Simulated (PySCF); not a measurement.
# C2H4BNO2: core binding energies at several levels of theory

How much do the core binding energies of C2H4BNO2 (`OB(O)[C@H]1C=N1`) depend on the level of theory, and what does each level cost?

The runs use PySCF 2.14.0, with density-fitted response routines of our own; the level of theory stands in each step. All values are computed, except where a source is named. Atoms count from 0, in the outputs and in this text.

## (1) Starting geometry

10 atoms, charge 0, multiplicity 1; geometry from: GFN2-xTB. The atoms were then displaced at random by about 0.01 Å, so the start is not that level's minimum.

Bonds of the start (Å): O0–B1 1.34, B1–O2 1.35, B1–C3 1.61, C3–C4 1.43, C4–N5 1.23, N5–C3 1.50, O0–H6 0.97, O2–H7 0.92, C3–H8 1.06, C4–H9 1.07.

## (2) Relaxing the molecule at PBE0-D3(BJ)/def2-SVP

What the job is given:

```
{"job": {"xc": "PBE0", "basis": "def2-SVP", "d3": "d3bj", "grid": 1, "shake": 0.01, "kind": "geom"}, "charge": 0, "multiplicity": 1}
O     -1.553940    -0.746920    -0.941640
B     -0.684620    -0.255750    -0.046670
O     -1.018990     0.147680     1.201510
C      0.851060    -0.129260    -0.506760
C      1.758450     0.759520     0.157170
N      1.937980    -0.416100     0.484170
H     -2.475890    -0.800520    -0.659290
H     -1.894970     0.053590     1.480830
H      1.051600    -0.399960    -1.509530
H      2.079750     1.766810     0.319150
```

Command:

```
OMP_NUM_THREADS=1 python probes_run.py task.json out
```

This one command runs all jobs of the session in turn.

Standard output:

```text
step   0  E = -308.12133170  max force = 0.050702
step   1  E = -308.12737647  max force = 0.011608
step   2  E = -308.12787479  max force = 0.002107
step   3  E = -308.12796549  max force = 0.001533
step   4  E = -308.12799029  max force = 0.000994
step   5  E = -308.12799782  max force = 0.000397
optimisation converged
```

It took 36 s on 1 thread of Arm Neoverse N1, shared host; peak memory 0.42 GiB.

Relaxation path:

| step | energy from step 0 (eV) | largest force component (eV/Å) |
| --- | --- | --- |
| 0 | 0.0000 | 2.6072 |
| 1 | -0.1645 | 0.5969 |
| 2 | -0.1780 | 0.1083 |
| 3 | -0.1805 | 0.0788 |
| 4 | -0.1812 | 0.0511 |
| 5 | -0.1814 | 0.0204 |

Distances of close pairs at the start and the end, largest changes first:

```csv
bond,before (Å),after (Å),change (Å)
C3–N5,1.499,1.557,+0.059
B1–C3,1.608,1.563,-0.045
C3–H8,1.058,1.099,+0.041
O2–H7,0.924,0.961,+0.037
C3–C4,1.433,1.460,+0.027
C4–H9,1.070,1.093,+0.023
O0–B1,1.341,1.364,+0.023
B1–O2,1.354,1.364,+0.011
```

The final coordinates are the input of the step that follows.

```csv
at the end point,value
point group (found at 0.08 Å tolerance),C1
"rotational constants (GHz, main isotopes)","7.800, 2.637, 2.180"
dipole moment (D),3.44
```

## (3) X-ray photoelectron lines: SCAN, X2C

What the job is given:

```
{"job": {"kind": "xps"}, "charge": 0, "multiplicity": 1}
O     -1.485898    -0.669446    -0.889257
B     -0.580676    -0.158230    -0.006346
O     -0.848953     0.144583     1.296530
C      0.865613     0.113244    -0.532325
C      1.761172     1.056621     0.131242
N      2.047732    -0.108145     0.456658
H     -2.368592    -0.817349    -0.538826
H     -1.734191    -0.073633     1.600551
H      1.092340    -0.158868    -1.572826
H      2.087106     2.082197     0.322304
```

Method: delta-SCF UKS SCAN, pcX-2 on the ionised atom, pcseg-1 elsewhere, spin-free X2C.

Standard output:

```text
ground state, core basis on atom 0 (O), 135 functions
  cycle   1  E = -308.54975194  |g| = 9.54e-01
  cycle   2  E = -308.24435831  |g| = 1.59e+00
  cycle   3  E = -308.70974466  |g| = 1.74e-01
  cycle   4  E = -308.71351037  |g| = 1.14e-01
  cycle   5  E = -308.71612326  |g| = 3.75e-02
  cycle   6  E = -308.71642530  |g| = 1.37e-02
  cycle   7  E = -308.71645321  |g| = 5.63e-03
  cycle   8  E = -308.71645823  |g| = 1.22e-03
  cycle   9  E = -308.71645906  |g| = 2.85e-04
  E(ground) = -308.72947764 Eh
hole in O 1s of atom 0
  cycle   1  E = -288.09550992  |g| = 2.22e+00
  cycle   2  E = -285.78206202  |g| = 2.60e+00
  cycle   3  E = -288.32754643  |g| = 1.08e+00
  cycle   4  E = -288.67495082  |g| = 6.85e-01
  cycle   5  E = -288.83600135  |g| = 3.53e-01
  cycle   6  E = -288.89192818  |g| = 1.03e-01
  cycle   7  E = -288.89543236  |g| = 4.49e-02
  cycle   8  E = -288.89625050  |g| = 9.37e-03
  cycle   9  E = -288.89628594  |g| = 3.10e-03
  cycle  10  E = -288.89629070  |g| = 1.32e-03
  cycle  11  E = -288.89629150  |g| = 5.94e-04
  cycle  12  E = -288.89629101  |g| = 1.54e-04
  E(ion) = -288.91068282 Eh   <S^2> = 0.7611   hole on atom = 1.000   binding energy = 539.297 eV
ground state, core basis on atom 1 (B), 135 functions
  cycle   1  E = -308.68464560  |g| = 8.24e-02
  cycle   2  E = -308.68296497  |g| = 1.19e-01
  cycle   3  E = -308.68551545  |g| = 1.91e-02
  cycle   4  E = -308.68554881  |g| = 1.34e-02
  cycle   5  E = -308.68558301  |g| = 4.68e-03
  cycle   6  E = -308.68558555  |g| = 1.18e-03
  cycle   7  E = -308.68558610  |g| = 2.68e-04
  E(ground) = -308.70168831 Eh
hole in B 1s of atom 1
  cycle   1  E = -301.04866357  |g| = 1.18e+00
  cycle   2  E = -299.49941465  |g| = 1.92e+00
  cycle   3  E = -301.17663964  |g| = 6.96e-01
  cycle   4  E = -301.33043965  |g| = 4.77e-01
  cycle   5  E = -301.41992287  |g| = 1.83e-01
  cycle   6  E = -301.43589564  |g| = 5.89e-02
  cycle   7  E = -301.43733906  |g| = 2.36e-02
  cycle   8  E = -301.43754892  |g| = 5.48e-03
  cycle   9  E = -301.43756053  |g| = 4.09e-03
  cycle  10  E = -301.43756685  |g| = 2.04e-03
  cycle  11  E = -301.43757131  |g| = 1.07e-03
  cycle  12  E = -301.43757131  |g| = 6.10e-04
  cycle  13  E = -301.43757141  |g| = 3.04e-04
  E(ion) = -301.45321469 Eh   <S^2> = 0.7760   hole on atom = 1.000   binding energy = 197.241 eV
ground state, core basis on atom 3 (C), 135 functions
  cycle   1  E = -308.68939033  |g| = 5.77e-02
  cycle   2  E = -308.68936545  |g| = 1.86e-02
  cycle   3  E = -308.68924848  |g| = 2.89e-02
  cycle   4  E = -308.68943306  |g| = 8.00e-03
  cycle   5  E = -308.68944551  |g| = 1.39e-03
  cycle   6  E = -308.68944553  |g| = 2.63e-04
  E(ground) = -308.70506073 Eh
hole in C 1s of atom 3
  cycle   1  E = -297.43041501  |g| = 1.51e+00
  cycle   2  E = -296.46663759  |g| = 2.02e+00
  cycle   3  E = -297.86320965  |g| = 5.51e-01
  cycle   4  E = -297.90186871  |g| = 4.38e-01
  cycle   5  E = -297.98502779  |g| = 1.53e-01
  cycle   6  E = -297.99594569  |g| = 3.69e-02
  cycle   7  E = -297.99651862  |g| = 1.25e-02
  cycle   8  E = -297.99658107  |g| = 7.75e-03
  cycle   9  E = -297.99661511  |g| = 2.96e-03
  cycle  10  E = -297.99662353  |g| = 2.53e-03
  cycle  11  E = -297.99662796  |g| = 1.09e-03
  cycle  12  E = -297.99662905  |g| = 2.89e-04
  E(ion) = -298.00999863 Eh   <S^2> = 0.7796   hole on atom = 1.000   binding energy = 291.027 eV
ground state, core basis on atom 4 (C), 135 functions
  cycle   1  E = -308.69110182  |g| = 5.79e-02
  cycle   2  E = -308.69095555  |g| = 3.03e-02
  cycle   3  E = -308.69070975  |g| = 4.43e-02
  cycle   4  E = -308.69114863  |g| = 1.04e-02
  cycle   5  E = -308.69117527  |g| = 9.41e-04
  cycle   6  E = -308.69117368  |g| = 2.47e-04
  E(ground) = -308.70726759 Eh
hole in C 1s of atom 4
  cycle   1  E = -297.39451214  |g| = 1.51e+00
  cycle   2  E = -294.71670237  |g| = 2.39e+00
  cycle   3  E = -297.31473597  |g| = 1.10e+00
  cycle   4  E = -297.80377897  |g| = 5.87e-01
  cycle   5  E = -297.90087619  |g| = 3.40e-01
  cycle   6  E = -297.95101400  |g| = 9.20e-02
  cycle   7  E = -297.95430105  |g| = 3.53e-02
  cycle   8  E = -297.95503564  |g| = 1.83e-02
  cycle   9  E = -297.95544962  |g| = 1.24e-02
  cycle  10  E = -297.95571660  |g| = 9.99e-03
  cycle  11  E = -297.95595120  |g| = 5.92e-03
  cycle  12  E = -297.95602277  |g| = 3.78e-03
  cycle  13  E = -297.95604710  |g| = 1.94e-03
  cycle  14  E = -297.95605551  |g| = 7.52e-04
  cycle  15  E = -297.95605537  |g| = 3.45e-04
  E(ion) = -297.96971310 Eh   <S^2> = 0.9106   hole on atom = 1.000   binding energy = 292.184 eV
ground state, core basis on atom 5 (N), 135 functions
  cycle   1  E = -308.70140486  |g| = 7.58e-02
  cycle   2  E = -308.70072997  |g| = 6.08e-02
  cycle   3  E = -308.70034026  |g| = 7.38e-02
  cycle   4  E = -308.70153711  |g| = 7.09e-03
  cycle   5  E = -308.70154810  |g| = 1.54e-03
  cycle   6  E = -308.70154965  |g| = 3.77e-04
  E(ground) = -308.71565295 Eh
hole in N 1s of atom 5
  cycle   1  E = -293.10003044  |g| = 1.85e+00
  cycle   2  E = -290.26860391  |g| = 2.65e+00
  cycle   3  E = -293.20785113  |g| = 1.09e+00
  cycle   4  E = -293.76332655  |g| = 3.66e-01
  cycle   5  E = -293.79059146  |g| = 2.49e-01
  cycle   6  E = -293.81338406  |g| = 6.29e-02
  cycle   7  E = -293.81496548  |g| = 2.31e-02
  cycle   8  E = -293.81517800  |g| = 1.07e-02
  cycle   9  E = -293.81524315  |g| = 4.01e-03
  cycle  10  E = -293.81525972  |g| = 2.03e-03
  cycle  11  E = -293.81526404  |g| = 1.15e-03
  cycle  12  E = -293.81526517  |g| = 6.12e-04
  cycle  13  E = -293.81526589  |g| = 1.77e-04
  E(ion) = -293.82867667 Eh   <S^2> = 0.8035   hole on atom = 1.000   binding energy = 405.095 eV
```

It took 48 s on 1 thread of Arm Neoverse N1, shared host; peak memory 0.45 GiB.

The holes in one table. −ε is the ground-state orbital energy:

```
     hole  stands for                 environment          ΔSCF (eV)  −ε (eV)   ⟨S²⟩
O1s on O0      O0, O2       oxygen bonded to B, H             539.30    517.1  0.761
B1s on B1          B1      boron bonded to C, 2 O             197.24    180.9  0.776
C1s on C3          C3  three-membered-ring carbon             291.03    274.0  0.780
C1s on C4          C4                  C=N carbon  292.18 (doubtful)    275.0  0.911
N1s on N5          N5              imine nitrogen             405.10    386.3  0.803
```

Each hole run stands for the others of its class of like atoms.

Doubtful: the ion did not converge, its hole moved, or its ⟨S²⟩ is well above 0.75.

## (4) X-ray photoelectron lines: B3LYP, X2C

The job, as its differences from that of step 3:

```diff
@@ -1,2 +1,2 @@
-{"job": {"kind": "xps"}, "charge": 0, "multiplicity": 1}
+{"job": {"kind": "xps", "xc": "B3LYP"}, "charge": 0, "multiplicity": 1}
 O     -1.485898    -0.669446    -0.889257
```

With the program's defaults for keys left out, this is: delta-SCF UKS B3LYP, pcX-2 on the ionised atom, pcseg-1 elsewhere, spin-free X2C.

Standard output:

```text
ground state, core basis on atom 0 (O), 135 functions
  cycle   1  E = -308.69953449  |g| = 9.38e-01
  cycle   2  E = -308.47012267  |g| = 1.46e+00
  cycle   3  E = -308.85767283  |g| = 1.33e-01
  cycle   4  E = -308.85939603  |g| = 9.78e-02
  cycle   5  E = -308.86141759  |g| = 1.82e-02
  cycle   6  E = -308.86148085  |g| = 7.01e-03
  cycle   7  E = -308.86149051  |g| = 1.82e-03
  cycle   8  E = -308.86149107  |g| = 4.31e-04
  E(ground) = -308.86171607 Eh
hole in O 1s of atom 0
  cycle   1  E = -288.25295105  |g| = 2.23e+00
  cycle   2  E = -286.23052996  |g| = 2.56e+00
  cycle   3  E = -288.62962513  |g| = 9.30e-01
  cycle   4  E = -288.91067941  |g| = 5.60e-01
  cycle   5  E = -289.01842482  |g| = 2.58e-01
  cycle   6  E = -289.04713313  |g| = 6.85e-02
  cycle   7  E = -289.04889721  |g| = 2.53e-02
  cycle   8  E = -289.04913023  |g| = 6.34e-03
  cycle   9  E = -289.04914655  |g| = 1.32e-03
  cycle  10  E = -289.04914687  |g| = 4.05e-04
  E(ion) = -289.04933771 Eh   <S^2> = 0.7564   hole on atom = 1.000   binding energy = 539.122 eV
ground state, core basis on atom 1 (B), 135 functions
  cycle   1  E = -308.83288596  |g| = 4.42e-02
  cycle   2  E = -308.83269420  |g| = 4.62e-02
  cycle   3  E = -308.83305255  |g| = 1.39e-02
  cycle   4  E = -308.83308081  |g| = 5.56e-03
  cycle   5  E = -308.83308652  |g| = 1.74e-03
  cycle   6  E = -308.83308836  |g| = 3.48e-04
  E(ground) = -308.83339766 Eh
hole in B 1s of atom 1
  cycle   1  E = -301.17794418  |g| = 1.18e+00
  cycle   2  E = -300.02871040  |g| = 1.77e+00
  cycle   3  E = -301.39424730  |g| = 5.82e-01
  cycle   4  E = -301.50488142  |g| = 3.85e-01
  cycle   5  E = -301.56297720  |g| = 1.27e-01
  cycle   6  E = -301.57015939  |g| = 3.39e-02
  cycle   7  E = -301.57063156  |g| = 1.31e-02
  cycle   8  E = -301.57069584  |g| = 2.35e-03
  cycle   9  E = -301.57070029  |g| = 1.08e-03
  cycle  10  E = -301.57070053  |g| = 7.53e-04
  cycle  11  E = -301.57070091  |g| = 2.30e-04
  E(ion) = -301.57097372 Eh   <S^2> = 0.7608   hole on atom = 1.000   binding energy = 197.621 eV
ground state, core basis on atom 3 (C), 135 functions
  cycle   1  E = -308.83451478  |g| = 4.53e-02
  cycle   2  E = -308.83442611  |g| = 2.97e-02
  cycle   3  E = -308.83453136  |g| = 2.09e-02
  cycle   4  E = -308.83461680  |g| = 7.31e-03
  cycle   5  E = -308.83462665  |g| = 1.24e-03
  cycle   6  E = -308.83462692  |g| = 1.30e-04
  E(ground) = -308.83461146 Eh
hole in C 1s of atom 3
  cycle   1  E = -297.57830656  |g| = 1.52e+00
  cycle   2  E = -296.78963921  |g| = 1.94e+00
  cycle   3  E = -298.05281591  |g| = 4.44e-01
  cycle   4  E = -298.08648677  |g| = 3.32e-01
  cycle   5  E = -298.13277135  |g| = 9.25e-02
  cycle   6  E = -298.13655369  |g| = 2.03e-02
  cycle   7  E = -298.13673098  |g| = 5.75e-03
  cycle   8  E = -298.13674624  |g| = 2.49e-03
  cycle   9  E = -298.13675048  |g| = 8.99e-04
  cycle  10  E = -298.13675164  |g| = 7.06e-04
  cycle  11  E = -298.13675164  |g| = 2.40e-04
  E(ion) = -298.13671842 Eh   <S^2> = 0.7631   hole on atom = 1.000   binding energy = 291.104 eV
ground state, core basis on atom 4 (C), 135 functions
  cycle   1  E = -308.83684579  |g| = 4.58e-02
  cycle   2  E = -308.83663590  |g| = 3.75e-02
  cycle   3  E = -308.83676084  |g| = 2.92e-02
  cycle   4  E = -308.83693088  |g| = 7.86e-03
  cycle   5  E = -308.83694617  |g| = 6.09e-04
  cycle   6  E = -308.83694635  |g| = 1.71e-04
  E(ground) = -308.83680231 Eh
hole in C 1s of atom 4
  cycle   1  E = -297.54279454  |g| = 1.51e+00
  cycle   2  E = -295.04605674  |g| = 2.34e+00
  cycle   3  E = -297.59493457  |g| = 1.01e+00
  cycle   4  E = -297.99208667  |g| = 4.82e-01
  cycle   5  E = -298.06250390  |g| = 2.62e-01
  cycle   6  E = -298.09116256  |g| = 7.10e-02
  cycle   7  E = -298.09302470  |g| = 2.21e-02
  cycle   8  E = -298.09326269  |g| = 9.18e-03
  cycle   9  E = -298.09333666  |g| = 4.61e-03
  cycle  10  E = -298.09337581  |g| = 3.18e-03
  cycle  11  E = -298.09341155  |g| = 1.76e-03
  cycle  12  E = -298.09342171  |g| = 9.17e-04
  cycle  13  E = -298.09342330  |g| = 1.99e-04
  E(ion) = -298.09329757 Eh   <S^2> = 0.7937   hole on atom = 1.000   binding energy = 292.346 eV
ground state, core basis on atom 5 (N), 135 functions
  cycle   1  E = -308.84577778  |g| = 5.59e-02
  cycle   2  E = -308.84531620  |g| = 5.27e-02
  cycle   3  E = -308.84555110  |g| = 4.04e-02
  cycle   4  E = -308.84589574  |g| = 1.41e-03
  cycle   5  E = -308.84589669  |g| = 4.63e-04
  E(ground) = -308.84573983 Eh
hole in N 1s of atom 5
  cycle   1  E = -293.25068432  |g| = 1.86e+00
  cycle   2  E = -292.12868081  |g| = 2.35e+00
  cycle   3  E = -293.84142775  |g| = 5.41e-01
  cycle   4  E = -293.92508969  |g| = 2.81e-01
  cycle   5  E = -293.95537297  |g| = 7.24e-02
  cycle   6  E = -293.95719925  |g| = 2.54e-02
  cycle   7  E = -293.95747188  |g| = 6.59e-03
  cycle   8  E = -293.95751268  |g| = 3.50e-03
  cycle   9  E = -293.95752701  |g| = 2.23e-03
  cycle  10  E = -293.95753450  |g| = 8.02e-04
  cycle  11  E = -293.95753504  |g| = 3.68e-04
  E(ion) = -293.95736475 Eh   <S^2> = 0.7765   hole on atom = 1.000   binding energy = 405.133 eV
```

It took 56 s on 1 thread of Arm Neoverse N1, shared host; peak memory 0.49 GiB.

Binding energies by hole, beside the orbital energy of the ground state; the difference holds orbital relaxation and, for a density functional, its self-interaction error:

```csv
hole,stands for,environment,ΔSCF (eV),−ε (eV),⟨S²⟩
O1s on O0,"O0, O2","oxygen bonded to B, H",539.12,521.4,0.756
B1s on B1,B1,"boron bonded to C, 2 O",197.62,184.6,0.761
C1s on C3,C3,three-membered-ring carbon,291.10,277.4,0.763
C1s on C4,C4,C=N carbon,292.35,278.4,0.794
N1s on N5,N5,imine nitrogen,405.13,390.2,0.777
```

Each hole run stands for the others of its class of like atoms.

## (5) Core-electron binding energies: PBE0, X2C

The job, as its differences from that of step 4:

```diff
@@ -1,2 +1,2 @@
-{"job": {"kind": "xps", "xc": "B3LYP"}, "charge": 0, "multiplicity": 1}
+{"job": {"kind": "xps", "xc": "PBE0"}, "charge": 0, "multiplicity": 1}
 O     -1.485898    -0.669446    -0.889257
```

Level: delta-SCF UKS PBE0, pcX-2 on the ionised atom, pcseg-1 elsewhere, spin-free X2C.

Standard output:

```text
ground state, core basis on atom 0 (O), 135 functions
  cycle   1  E = -308.36679730  |g| = 8.53e-01
  cycle   2  E = -308.23217874  |g| = 1.22e+00
  cycle   3  E = -308.50074672  |g| = 1.11e-01
  cycle   4  E = -308.50201775  |g| = 7.99e-02
  cycle   5  E = -308.50337885  |g| = 1.31e-02
  cycle   6  E = -308.50341034  |g| = 5.39e-03
  cycle   7  E = -308.50341576  |g| = 1.30e-03
  cycle   8  E = -308.50341502  |g| = 3.43e-04
  E(ground) = -308.50366701 Eh
hole in O 1s of atom 0
  cycle   1  E = -287.91119740  |g| = 2.23e+00
  cycle   2  E = -287.74731696  |g| = 1.98e+00
  cycle   3  E = -288.66564945  |g| = 3.57e-01
  cycle   4  E = -288.67665923  |g| = 2.85e-01
  cycle   5  E = -288.70899698  |g| = 4.85e-02
  cycle   6  E = -288.70979305  |g| = 2.39e-02
  cycle   7  E = -288.71001839  |g| = 5.82e-03
  cycle   8  E = -288.71003462  |g| = 1.37e-03
  cycle   9  E = -288.71003544  |g| = 4.30e-04
  E(ion) = -288.71027598 Eh   <S^2> = 0.7575   hole on atom = 1.000   binding energy = 538.606 eV
ground state, core basis on atom 1 (B), 135 functions
  cycle   1  E = -308.47417567  |g| = 5.97e-02
  cycle   2  E = -308.47387619  |g| = 5.79e-02
  cycle   3  E = -308.47443173  |g| = 1.72e-02
  cycle   4  E = -308.47448072  |g| = 5.24e-03
  cycle   5  E = -308.47448711  |g| = 1.19e-03
  cycle   6  E = -308.47448678  |g| = 3.07e-04
  E(ground) = -308.47480660 Eh
hole in B 1s of atom 1
  cycle   1  E = -300.84639464  |g| = 1.18e+00
  cycle   2  E = -299.96968477  |g| = 1.62e+00
  cycle   3  E = -301.09740813  |g| = 5.17e-01
  cycle   4  E = -301.18857420  |g| = 3.31e-01
  cycle   5  E = -301.23237998  |g| = 1.04e-01
  cycle   6  E = -301.23719725  |g| = 2.45e-02
  cycle   7  E = -301.23746098  |g| = 9.07e-03
  cycle   8  E = -301.23749499  |g| = 2.32e-03
  cycle   9  E = -301.23749914  |g| = 9.23e-04
  cycle  10  E = -301.23749940  |g| = 7.99e-04
  cycle  11  E = -301.23750002  |g| = 2.58e-04
  E(ion) = -301.23780158 Eh   <S^2> = 0.7665   hole on atom = 1.000   binding energy = 196.929 eV
ground state, core basis on atom 3 (C), 135 functions
  cycle   1  E = -308.47723140  |g| = 6.07e-02
  cycle   2  E = -308.47718474  |g| = 2.67e-02
  cycle   3  E = -308.47720581  |g| = 2.50e-02
  cycle   4  E = -308.47733377  |g| = 5.72e-03
  cycle   5  E = -308.47734008  |g| = 1.01e-03
  cycle   6  E = -308.47734070  |g| = 1.33e-04
  E(ground) = -308.47739164 Eh
hole in C 1s of atom 3
  cycle   1  E = -297.24034227  |g| = 1.52e+00
  cycle   2  E = -296.61849342  |g| = 1.81e+00
  cycle   3  E = -297.72188328  |g| = 4.21e-01
  cycle   4  E = -297.76083717  |g| = 2.84e-01
  cycle   5  E = -297.79477897  |g| = 7.76e-02
  cycle   6  E = -297.79743728  |g| = 1.67e-02
  cycle   7  E = -297.79756713  |g| = 4.82e-03
  cycle   8  E = -297.79758162  |g| = 2.51e-03
  cycle   9  E = -297.79758859  |g| = 1.02e-03
  cycle  10  E = -297.79759031  |g| = 6.35e-04
  cycle  11  E = -297.79758998  |g| = 2.48e-04
  E(ion) = -297.79762675 Eh   <S^2> = 0.7678   hole on atom = 1.000   binding energy = 290.611 eV
ground state, core basis on atom 4 (C), 135 functions
  cycle   1  E = -308.47899804  |g| = 6.11e-02
  cycle   2  E = -308.47886712  |g| = 3.22e-02
  cycle   3  E = -308.47885545  |g| = 3.34e-02
  cycle   4  E = -308.47908858  |g| = 7.54e-03
  cycle   5  E = -308.47910210  |g| = 3.74e-04
  E(ground) = -308.47906863 Eh
hole in C 1s of atom 4
  cycle   1  E = -297.20545336  |g| = 1.51e+00
  cycle   2  E = -294.89301987  |g| = 2.24e+00
  cycle   3  E = -297.29456354  |g| = 9.68e-01
  cycle   4  E = -297.67032908  |g| = 4.36e-01
  cycle   5  E = -297.72944373  |g| = 2.39e-01
  cycle   6  E = -297.75382886  |g| = 6.13e-02
  cycle   7  E = -297.75529280  |g| = 2.00e-02
  cycle   8  E = -297.75553810  |g| = 9.16e-03
  cycle   9  E = -297.75565317  |g| = 5.35e-03
  cycle  10  E = -297.75574046  |g| = 4.25e-03
  cycle  11  E = -297.75581544  |g| = 2.20e-03
  cycle  12  E = -297.75582975  |g| = 1.15e-03
  cycle  13  E = -297.75583091  |g| = 2.31e-04
  E(ion) = -297.75580979 Eh   <S^2> = 0.8183   hole on atom = 1.000   binding energy = 291.795 eV
ground state, core basis on atom 5 (N), 135 functions
  cycle   1  E = -308.48811397  |g| = 7.54e-02
  cycle   2  E = -308.48765811  |g| = 5.33e-02
  cycle   3  E = -308.48765200  |g| = 5.36e-02
  cycle   4  E = -308.48825822  |g| = 2.08e-03
  cycle   5  E = -308.48825898  |g| = 5.70e-04
  cycle   6  E = -308.48826024  |g| = 5.37e-05
  E(ground) = -308.48821855 Eh
hole in N 1s of atom 5
  cycle   1  E = -292.90791600  |g| = 1.86e+00
  cycle   2  E = -292.04422392  |g| = 2.21e+00
  cycle   3  E = -293.51050710  |g| = 5.23e-01
  cycle   4  E = -293.59266295  |g| = 2.37e-01
  cycle   5  E = -293.61524972  |g| = 4.38e-02
  cycle   6  E = -293.61601285  |g| = 1.86e-02
  cycle   7  E = -293.61617052  |g| = 6.21e-03
  cycle   8  E = -293.61622407  |g| = 2.84e-03
  cycle   9  E = -293.61624555  |g| = 2.11e-03
  cycle  10  E = -293.61625041  |g| = 8.37e-04
  cycle  11  E = -293.61625093  |g| = 2.45e-04
  E(ion) = -293.61619926 Eh   <S^2> = 0.7858   hole on atom = 1.000   binding energy = 404.688 eV
```

It took 55 s on 1 thread of Arm Neoverse N1, shared host; peak memory 0.49 GiB.

Binding energies by hole, beside the orbital energy of the ground state; the difference holds orbital relaxation and, for a density functional, its self-interaction error:

```
     hole  stands for                 environment  ΔSCF (eV)  −ε (eV)   ⟨S²⟩
O1s on O0      O0, O2       oxygen bonded to B, H     538.61    523.5  0.758
B1s on B1          B1      boron bonded to C, 2 O     196.93    185.5  0.767
C1s on C3          C3  three-membered-ring carbon     290.61    278.8  0.768
C1s on C4          C4                  C=N carbon     291.79    279.8  0.818
N1s on N5          N5              imine nitrogen     404.69    392.1  0.786
```

Each hole run stands for the others of its class of like atoms.

[end of part 1 of 3]
